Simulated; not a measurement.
# GeO: test of scalar relativity

Wanted for GeO: a test of scalar relativity.

All numbers are computed with an electronic-structure code, driven from Python. The levels of theory stand in the script.

**1. Starting point**

Bond lengths: Ge1–O2 1.760 Å.

No structure file is read: the coordinates are typed or built in the script.

**2. The code**

File geo.py:

```python
"""Scalar relativity in GeO."""

import dft as az
import numpy as np

GEOMETRY = """
Ge    0.00000    0.00000    0.00000
O     0.00000    0.00000    1.76000
"""


def main() -> None:
    system = az.Crystal.molecule()
    for line in GEOMETRY.strip().splitlines():
        symbol, *xyz = line.split()
        system = system.atom(symbol, [float(v) for v in xyz])

    setup = system.calculation().functional("PBE").forces()
    # a set contracted for a scalar-relativistic Hamiltonian goes with the relativistic run
    sets = {"none": "cc-pVTZ", "scalar": "cc-pVTZ-DK"}
    found = {kind: setup.basis(gaussian=basis).pseudopotentials(relativity=kind).run().report for kind, basis in sets.items()}
    for kind, each in found.items():
        dipole = 4.803205 * np.linalg.norm(each["charge_distribution"]["dipole_moment_e_ang"])
        print(f"{kind:7s} E = {each['free_energy_ev']:.4f} eV  dipole {dipole:.3f} D  largest force component {np.abs(each['forces_ev_ang']).max():.4f} eV/A")
    print(f"relativity lowers the total energy by {found['none']['free_energy_ev'] - found['scalar']['free_energy_ev']:.3f} eV")


if __name__ == "__main__":
    main()
```

**3. The calls as engine input**

The engine receives this input (first run):

```yaml
crystal:
  periodic: [false, false, false]
  atoms:
    - { symbol: Ge, position_ang: [0.0, 0.0, 0.0] }
    - { symbol: O, position_ang: [0.0, 0.0, 1.76] }
basis:
  gaussian:
    orbitals: cc-pVTZ
hamiltonian:
  xc: pbe
  pseudopotentials:
    relativity: none
output:
  forces: true
```

**4. Running it**

Run with:

```bash
python geo.py
```

What it wrote:

```text
none    E = -58556.3499 eV  dipole 3.345 D  largest force component 3.7828 eV/A
scalar  E = -59151.1336 eV  dipole 3.398 D  largest force component 3.8033 eV/A
relativity lowers the total energy by 594.784 eV
```

It took 1.9 s on 1 thread of Arm Neoverse V2, shared host; peak memory 0.18 GiB.

**5. Inputs of later runs**

The engine's inputs for the other runs:

Run 2, against run 1:

```diff
@@ -8 +8 @@
-    orbitals: cc-pVTZ
+    orbitals: cc-pVTZ-DK
@@ -12 +12 @@
-    relativity: none
+    relativity: scalar
```

**6. Run by run**

From the records of these 2 runs:

```
run       basis  relativity  energy (eV)  SCF cycles  CPU time (s)
  1     cc-pVTZ        none  -58556.3499          18          0.74
  2  cc-pVTZ-DK      scalar  -59151.1336          17          0.81
```

**7. Outcome**

| quantity | value |
| --- | --- |
| relativistic lowering of the total energy | 594.784 eV |
| runs compared | 2 |

In words: The total moves by -594.8 eV, nearly all in the cores, and the dipole from 3.35 to 3.40 D. The geometry is a force-field or estimated start, not a minimum of this method. The basis set changes with the Hamiltonian (a set recontracted for scalar relativity), and most of the change in the total lies in the cores. The spin state was assumed, and another may lie lower.
